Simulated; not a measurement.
# ZrSn3O8: the cell at several levels of theory, part 2 of 3

The system is ZrSn3O8 (tetragonal host), a generated structure that needn't be the ground state.

Plane waves. Earlier steps stand in the parts before.

**3. Relaxing with r2SCAN**

The cell of step 2 is the starting point.

input.yaml reads:

```yaml
crystal:
  lattice:
    - [3.5377710856, 0.0, 0.0]
    - [0.0, 7.3464230682, 0.0]
    - [0.0, 0.0, 5.4877780681]
  atoms:
    - { symbol: Sn, position: [0.5, 0.0, 0.4860861557] }
    - { symbol: Sn, position: [0.0, 0.7483286031, 0.0078760862] }
    - { symbol: O, position: [0.5, 0.7512545617, 0.3212734654] }
    - { symbol: O, position: [0.0, 0.0, 0.1735995513] }
    - { symbol: O, position: [0.0, 0.0, 0.6741569114] }
    - { symbol: O, position: [0.5, 0.7401259582, 0.821074213] }
    - { symbol: Zr, position: [0.5, 0.5, 0.5027872189] }
    - { symbol: Sn, position: [0.0, 0.2516713969, 0.0078760862] }
    - { symbol: O, position: [0.5, 0.2487454383, 0.3212734654] }
    - { symbol: O, position: [0.0, 0.5, 0.1856901767] }
    - { symbol: O, position: [0.0, 0.5, 0.6772324567] }
    - { symbol: O, position: [0.5, 0.2598740418, 0.821074213] }
kpoints:
  mp_grid: { grid: [6, 4, 4] }
hamiltonian:
  xc: r2scan
scf:
  occupations: { method: fermi_dirac, width: 0.02 }
relax:
  f_tol: 0.005
  cell: {}
```

The program printed:

```text
Engine: dft, x86_64-unknown-linux-gnu
Pseudopotentials: kind: paw
Pseudopotential: Sn, paw, valence charge 14, recommended cutoff 500 eV (meta_gga), Sn.paw
Pseudopotential: O, paw, valence charge 6, recommended cutoff 500 eV (meta_gga), O.paw
Pseudopotential: Zr, paw, valence charge 12, recommended cutoff 500 eV (meta_gga), Zr.paw
Functional definition: r2SCAN
  parameter k0 = 0.174
  parameter k1 = 0.065
  parameter a1 = 4.9479
  exchange = r2scan_x(k0 = k0, k1 = k1, a1 = a1)
  correlation = r2scan_c
Crystal: 12 atoms, lattice volume = 142.627 Å³
Basis set: ecut = 500 eV, 3623 PW (Γ), exchange–correlation on 108×216×180 points (64 copies of the dense FFT grid, shifted against one another)
Bands: 63, of which v1, the nominal top of the filled ones, is band 51 counted from 1 (50 counted from 0)
Symmetry: 4 space group operations
Space group: Pmm2 (ITA 25), of the structure as read, at distance tolerance 5.2e-5 Å
k-points: 36 of 96 (time reversal used)
Non-local potential: Sn, projectors of the file, l = 0: 2, l = 1: 2, l = 2: 2, l = 3: 2
Non-local potential: O, projectors of the file, l = 0: 2, l = 1: 2, l = 2: 1
Non-local potential: Zr, projectors of the file, l = 0: 3, l = 1: 2, l = 2: 2, l = 3: 2
PAW form: soft (Blöchl's): semilocal exchange-correlation on the pseudo side does not see the compensation charge
PAW frozen core: Sn, regenerated for the run's functional (the file was generated under x = pbe(κ = 0.804, μ = 0.2195149727645171), c = pbe(β = 0.06672455060314922))
PAW frozen core: O, regenerated for the run's functional (the file was generated under x = pbe(κ = 0.804, μ = 0.2195149727645171), c = pbe(β = 0.06672455060314922))
PAW frozen core: Zr, regenerated for the run's functional (the file was generated under x = pbe(κ = 0.804, μ = 0.2195149727645171), c = pbe(β = 0.06672455060314922))
PAW one-centre angular grid: Sn, 590 points (default); XC on 249 of its mesh's 2787 points in the sphere
PAW one-centre angular grid: O, 302 points (default); XC on 160 Gauss nodes
PAW one-centre angular grid: Zr, 590 points (default); XC on 160 Gauss nodes
Initial density: superposition of atomic densities (neutral atoms: chi_scale 0, normalization atom), corrected by the library's trained network
Initial wavefunctions: pseudopotential atomic-orbital guess
Functional: x = r2scan, c = r2scan; τ floored in thin density (d = 2e-4 eV/Å³)
SCF iter   1: F=—  HF=-26864.822959 eV  |F-HF|=—  |Δ(HF+E_count)|=         —  Δρ=1.23e-2  dr2=2.17e-1  dr2_τ=5.40e-1  ethr=1.77e-3  ⟨swp⟩=6.0  Hψ=8819  notcnv=0  defer=3
preconditioner: auto → Resta (q_TF=auto, 2.580 Å⁻¹)  ε∞=3.6  [insulator: Δε(μ)=2.110 eV  Ē_g=19.124 eV  σ=0.020 eV  W_gap=1.00  n_scr=44 (ndim 8)  ℏωp=31.1 eV  f_vac=0.026  D(μ)=0.00/eV (n_scr^D=0)  ε∞_Penn≈3.6]
SCF iter   2: F=—  HF=-26865.014757 eV  |F-HF|=—  |Δ(HF+E_count)|=   1.92e-1  Δρ=6.53e-3  dr2=3.23e-2  dr2_τ=5.64e-3  ethr=2.13e-4  ⟨swp⟩=2.1  Hψ=3944  notcnv=0  defer=232
SCF iter   3: F=—  HF=-26865.013408 eV  |F-HF|=—  |Δ(HF+E_count)|=   1.35e-3  Δρ=2.34e-3  dr2=5.09e-3  dr2_τ=5.64e-4  ethr=3.17e-5  ⟨swp⟩=2.9  Hψ=3942  notcnv=0  defer=88
automatic band count: iteration 3 solves 59 bands in place of 63: the levels show a gap, and the empty bands left out lie too high to hold charge; the band table lists the bands solved (type scf.n_extra_bands for more)
SCF iter   4: F=—  HF=-26865.013364 eV  |F-HF|=—  |Δ(HF+E_count)|=   4.36e-5  Δρ=8.60e-4  dr2=8.32e-4  dr2_τ=1.71e-4  ethr=4.99e-6  ⟨swp⟩=2.0  Hψ=3189  notcnv=0  defer=88
SCF iter   5: F=—  HF=-26865.013455 eV  |F-HF|=—  |Δ(HF+E_count)|=   9.04e-5  Δρ=1.85e-4  dr2=3.09e-5  dr2_τ=5.08e-6  ethr=8.16e-7  ⟨swp⟩=2.0  Hψ=3091  notcnv=0  defer=88
SCF iter   6: F=—  HF=-26865.013218 eV  |F-HF|=—  |Δ(HF+E_count)|=   2.37e-4  Δρ=4.90e-5  dr2=2.88e-6  dr2_τ=3.38e-7  ethr=3.03e-8  ⟨swp⟩=2.1  Hψ=3125  notcnv=0  defer=88
SCF iter   7: F=—  HF=-26865.013218 eV  |F-HF|=—  |Δ(HF+E_count)|=   6.00e-7  Δρ=2.43e-5  dr2=7.73e-7  dr2_τ=9.55e-8  ethr=2.83e-9  ⟨swp⟩=2.0  Hψ=3525  notcnv=0  defer=88
SCF iter   8: F=-26865.013218 eV  HF=-26865.013218 eV  |F-HF|=1.90e-8  |Δ(HF+E_count)|=   1.26e-7  Δρ=6.89e-6  dr2=7.48e-8  dr2_τ=5.98e-9  ethr=9.80e-11  ⟨swp⟩=4.0  Hψ=9333  notcnv=0
SCF 1 converged in 8 iterations: F = -26865.013218 eV  dr2 = 7.48e-8
relax step   1: F+E_penalty+E_count = -26865.01321817 eV  Δ(F+E_penalty+E_count) = +0.000e0 eV  max|allowed force component| = 3.251e-1 eV/Å  Δτ_max = 0.0000 Å  P = -6.984 GPa  Ω = 142.627 Å³  (8 SCF iters, dr2 threshold 1.00e-7 eV, accepted)
[... from here on, the SCF cycles and remarks between the steps are left out ...]
relax step   2: F+E_penalty+E_count = -26865.13163581 eV  Δ(F+E_penalty+E_count) = -1.184e-1 eV  max|allowed force component| = 1.051e-1 eV/Å  Δτ_max = 0.0328 Å  P = +1.384 GPa  Ω = 136.159 Å³  energy of the carried Pulay correction = +3.457e-3 eV  (7 SCF iters, dr2 threshold 1.20e-6 eV, accepted)
relax step   3: F+E_penalty+E_count = -26865.13663508 eV  Δ(F+E_penalty+E_count) = -4.999e-3 eV  max|allowed force component| = 9.389e-2 eV/Å  Δτ_max = 0.0102 Å  P = -0.090 GPa  Ω = 137.306 Å³  energy of the carried Pulay correction = +2.832e-3 eV  (6 SCF iters, dr2 threshold 1.20e-6 eV, accepted)
relax step   4: F+E_penalty+E_count = -26865.13756888 eV  Δ(F+E_penalty+E_count) = -9.338e-4 eV  max|allowed force component| = 4.204e-2 eV/Å  Δτ_max = 0.0054 Å  P = -0.196 GPa  Ω = 137.372 Å³  energy of the carried Pulay correction = +2.796e-3 eV  (5 SCF iters, dr2 threshold 5.51e-7 eV, accepted)
relax step   5: F+E_penalty+E_count = -26865.13799913 eV  Δ(F+E_penalty+E_count) = -4.303e-4 eV  max|allowed force component| = 2.800e-2 eV/Å  Δτ_max = 0.0033 Å  P = -0.063 GPa  Ω = 137.313 Å³  energy of the carried Pulay correction = +2.828e-3 eV  (5 SCF iters, dr2 threshold 3.83e-7 eV, accepted)
relax step   6: F+E_penalty+E_count = -26865.13832749 eV  Δ(F+E_penalty+E_count) = -3.284e-4 eV  max|allowed force component| = 9.731e-3 eV/Å  Δτ_max = 0.0049 Å  P = +0.042 GPa  Ω = 137.294 Å³  energy of the carried Pulay correction = +2.839e-3 eV  (6 SCF iters, dr2 threshold 1.24e-7 eV, accepted)
relax step   7: F+E_penalty+E_count = -26865.13852298 eV  Δ(F+E_penalty+E_count) = -1.955e-4 eV  max|allowed force component| = 3.465e-2 eV/Å  Δτ_max = 0.0063 Å  P = +0.009 GPa  Ω = 137.258 Å³  energy of the carried Pulay correction = +2.858e-3 eV  (7 SCF iters, dr2 threshold 3.43e-8 eV, accepted)
relax step   8: F+E_penalty+E_count = -26865.13853700 eV  Δ(F+E_penalty+E_count) = -1.401e-5 eV  max|allowed force component| = 2.354e-2 eV/Å  Δτ_max = 0.0015 Å  P = -0.011 GPa  Ω = 137.261 Å³  energy of the carried Pulay correction = +2.857e-3 eV  (5 SCF iters, dr2 threshold 7.50e-8 eV, accepted)
relax step   9: F+E_penalty+E_count = -26865.13856511 eV  Δ(F+E_penalty+E_count) = -2.811e-5 eV  max|allowed force component| = 1.317e-2 eV/Å  Δτ_max = 0.0013 Å  P = -0.005 GPa  Ω = 137.263 Å³  energy of the carried Pulay correction = +2.856e-3 eV  (5 SCF iters, dr2 threshold 3.46e-8 eV, accepted)
relax step  10: F+E_penalty+E_count = -26865.13856787 eV  Δ(F+E_penalty+E_count) = -2.761e-6 eV  max|allowed force component| = 1.162e-2 eV/Å  Δτ_max = 0.0011 Å  P = +0.010 GPa  Ω = 137.256 Å³  energy of the carried Pulay correction = +2.859e-3 eV  (5 SCF iters, dr2 threshold 1.08e-8 eV, rejected (line search))
relax step  11: F+E_penalty+E_count = -26865.13857550 eV  Δ(F+E_penalty+E_count) = -1.039e-5 eV  max|allowed force component| = 1.935e-3 eV/Å  Δτ_max = 0.0005 Å  P = -0.001 GPa  Ω = 137.259 Å³  energy of the carried Pulay correction = +2.858e-3 eV  (7 SCF iters, accepted)
relax step  12: F+E_penalty+E_count = -26865.13549158 eV  Δ(F+E_penalty+E_count) = +3.084e-3 eV  max|allowed force component| = 1.850e-3 eV/Å  Δτ_max = 0.0000 Å  P = +0.015 GPa  Ω = 137.259 Å³  stress off target by 1.64e-2 GPa  SCF on the basis re-selected at this cell (its energy is not comparable with the rows above)  (6 SCF iters)
basis re-selected at this cell: Δ(F+E_penalty+E_count) = +3.084e-3 eV, ΔP = +0.016 GPa vs the last step (what re-selecting the basis moved, of the pressure what is left beyond the Pulay correction that the steps carried, after the strain that the cell walked since its last selection, with what the two solves' SCF thresholds leave and, on support functions, any second-order correction that the steps lacked; it is no measure of the basis error at this ecutwfc). The dense FFT grid was sized anew with the basis: this SCF ran on 27×54×40 points, the steps before it on 27×54×45, so part of this shift can come from that change (see relax.cell in the input reference). This SCF's stress stands 1.64e-2 GPa from its target on what of the cell is left free (relax.cell.stress_tol is 5.00e-2 GPa) and its largest allowed force component is 1.85e-3 eV/Å (relax.f_tol is 5.00e-3 eV/Å): within both
SCF converged after 6 iterations
Free energy (F): -26865.135492 eV
Harris-Foulkes:  -26865.135492 eV  (|F-HF|=1.09e-11)
Internal energy: -26865.135492 eV  (E = F + TS)
E sigma→0 (E₀):  -26865.135492 eV
Fermi energy:    11.172005 eV
--- Per-component energies (eV) ---
  E_band       = -260.519552
  E_kinetic    = 2317.651028
  E_local      = -5041.422364  (includes V_loc(G=0)·N_el)
  E_nonlocal   = 366.110326
  E_hartree    = 2448.726036
  E_xc         = -1860.469978
  E_vxc        = -1361.457617  (∫ρ·V_xc dr)
  E_paw        = -16765.009497  (= ΣΔE_a)
  E_vpaw       = -1523.377477  (= ΣTr[D̂ρ^β])
  E_aug_tail   = 0.007892  (compensation charges beyond the density's cutoff)
  E_vtau       = 84.516383  (kinetic-family band-sum trace: ∫τ·v_τ [+ j·A + Jᵃ·Aᵃ] dr)
  E_ewald      = -8332.514625
  E_core_change = 1.785691  (= ΣΔE_core)
  E_smearing   = -0.000000  (= −TS)
  E_closure    = 0.000000  (closes the sum)
  Σ components = -26865.135492   (vs F -26865.135492, Δ=0.00e0)
--- Forces (eV/Å), atoms counted from 1 ---
  atom   1  Sn     0.00000000    -0.00000000    -0.00147184
  atom   2  Sn    -0.00000000     0.00140338     0.00005721
  atom   3  O     -0.00000000     0.00048684    -0.00019730
  atom   4  O     -0.00000000    -0.00000000     0.00042138
  atom   5  O      0.00000000     0.00000000    -0.00089606
  atom   6  O     -0.00000000     0.00039182    -0.00040838
  atom   7  Zr     0.00000000    -0.00000000     0.00185060
  atom   8  Sn    -0.00000000    -0.00140338     0.00005721
  atom   9  O      0.00000000    -0.00048684    -0.00019730
  atom  10  O      0.00000000    -0.00000000     0.00103700
  atom  11  O     -0.00000000    -0.00000000     0.00016154
  atom  12  O     -0.00000000    -0.00039182    -0.00040838
  max |Σ_I F_I| component: 5.69e-6 eV/Å
--- Stress (GPa, compression-positive) ---
        0.014531       0.000000       0.000000
        0.000000       0.016430       0.000000
        0.000000       0.000000       0.013647
  P = ⅓ Tr σ = 0.0149 GPa (0.149 kbar)
--- Band table (eV; the first three rows and the last of 36) ---
  k-point 0: bands = ["-38.6772", "-16.2580", "-16.2159", "-15.9673", "-11.3774", "-11.0837", "-11.0655", "-11.0173", "-10.7666", "-10.6640", "-10.6169", "-10.5979", "-10.5904", "-10.5171", "-10.5071", "-10.4923", "-10.4115", "-10.3814", "-10.3029", "-9.5380", "-8.0599", "-7.6637", "-7.3096", "-7.0116", "-6.9899", "-6.6694", "-6.1326", "3.5139", "3.6631", "4.9834", "5.4091", "5.7084", "5.8908", "6.6295", "6.6297", "6.7931", "7.0944", "7.3375", "7.5965", "8.4362", "8.4979", "8.6068", "8.6305", "8.7070", "8.9705", "9.1610", "9.4365", "9.4745", "9.6725", "9.7345", "9.9043", "12.3651", "14.2729", "15.1622", "15.5640", "16.4911", "17.4521", "18.0750", "18.2900", "18.7566", "19.5975", "19.6462", "20.3641"]
[... 3 lines left out ...]
--- Relaxed structure (11 steps of the walk, 10 accepted, 1 SCFs on fresh bases) ---
  F+E_penalty+E_count = -26865.13549158 eV   max|allowed force component| = 1.850e-3 eV/Å   (the final SCF, on the basis selected at the relaxed cell)
  cell:  # Å, volume = 137.2589 Å³
    - [3.5160839292676878, 4.157428238988682e-18, -1.0432605849896542e-33]
    - [8.633183431118648e-18, 7.23593632146957, -3.3850028036137675e-35]
    - [-1.6183021510133742e-33, -2.528597110958397e-35, 5.394940128563978]
  atoms:
    - { symbol: Sn, position: [0.49999999999999994, 6.149263403539261e-22, 0.4890556979993629] }
    - { symbol: Sn, position: [-5.651503701241502e-20, 0.7488188756468361, 0.005980620736154547] }
    - { symbol: O, position: [0.49999999999999994, 0.7524972363866149, 0.3193830346424415] }
    - { symbol: O, position: [2.769162764424457e-33, 6.149263403539559e-22, 0.1729768662087609] }
    - { symbol: O, position: [5.135561416130444e-33, 6.149263403534345e-22, 0.6738913019519565] }
    - { symbol: O, position: [0.49999999999999994, 0.7429181159503883, 0.8206092557650302] }
    - { symbol: Zr, position: [0.49999999999999994, 0.5, 0.5032474278760086] }
    - { symbol: Sn, position: [5.651503701241136e-20, 0.2511811243531637, 0.005980620736154547] }
    - { symbol: O, position: [0.49999999999999994, 0.24750276361338508, 0.3193830346424415] }
    - { symbol: O, position: [-8.775536916329252e-34, 0.5, 0.18557302835540979] }
    - { symbol: O, position: [-1.4188388234082013e-33, 0.5, 0.6833098552212481] }
    - { symbol: O, position: [0.49999999999999994, 0.25708188404961196, 0.8206092557650302] }
```

Wall time 24 s (1 × NVIDIA H100 80GB HBM3 with 2 threads of AMD EPYC 7R13 (Zen 3), shared host); peak host memory 1.4 GiB.

Ionic steps:

| step | energy change (meV/atom) | largest force (eV/Å) | pressure (GPa) | volume (Å³/atom) |
| --- | --- | --- | --- | --- |
| 1 | 0.0 | 0.3251 | -6.98 | 11.886 |
| 2 | -9.9 | 0.1051 | 1.38 | 11.347 |
| 3 | -10.3 | 0.0939 | -0.09 | 11.442 |
| 4 | -10.4 | 0.0420 | -0.20 | 11.448 |
| 5 | -10.4 | 0.0280 | -0.06 | 11.443 |
| 6 | -10.4 | 0.0097 | 0.04 | 11.441 |
| 7 | -10.4 | 0.0347 | 0.01 | 11.438 |
| 8 | -10.4 | 0.0235 | -0.01 | 11.438 |
| 9 | -10.4 | 0.0132 | -0.01 | 11.439 |
| 10* | -10.4 | 0.0116 | 0.01 | 11.438 |
| 11 | -10.4 | 0.0019 | 0.00 | 11.438 |
| 12 | -10.2 | 0.0019 | 0.01 | 11.438 |

A star marks a trial step that the optimiser took back.

Step 12 solves the same cell on a plane-wave basis chosen anew, so the energy can jump there without a move.

The table lists every geometry solved, with passes on a fresh basis, whose energies don't compare exactly with the rows above.

|  | before | after | change |
| --- | --- | --- | --- |
| a (Å) | 3.538 | 3.516 | -0.61 % |
| b (Å) | 7.346 | 7.236 | -1.50 % |
| c (Å) | 5.488 | 5.395 | -1.69 % |
| volume (Å³/atom) | 11.886 | 11.438 | -3.76 % |
| shortest distance (Å) | 2.011 | 2.009 | -0.14 % |
| space group | Pmm2 | Pmm2 | same |

[end of part 2 of 3]
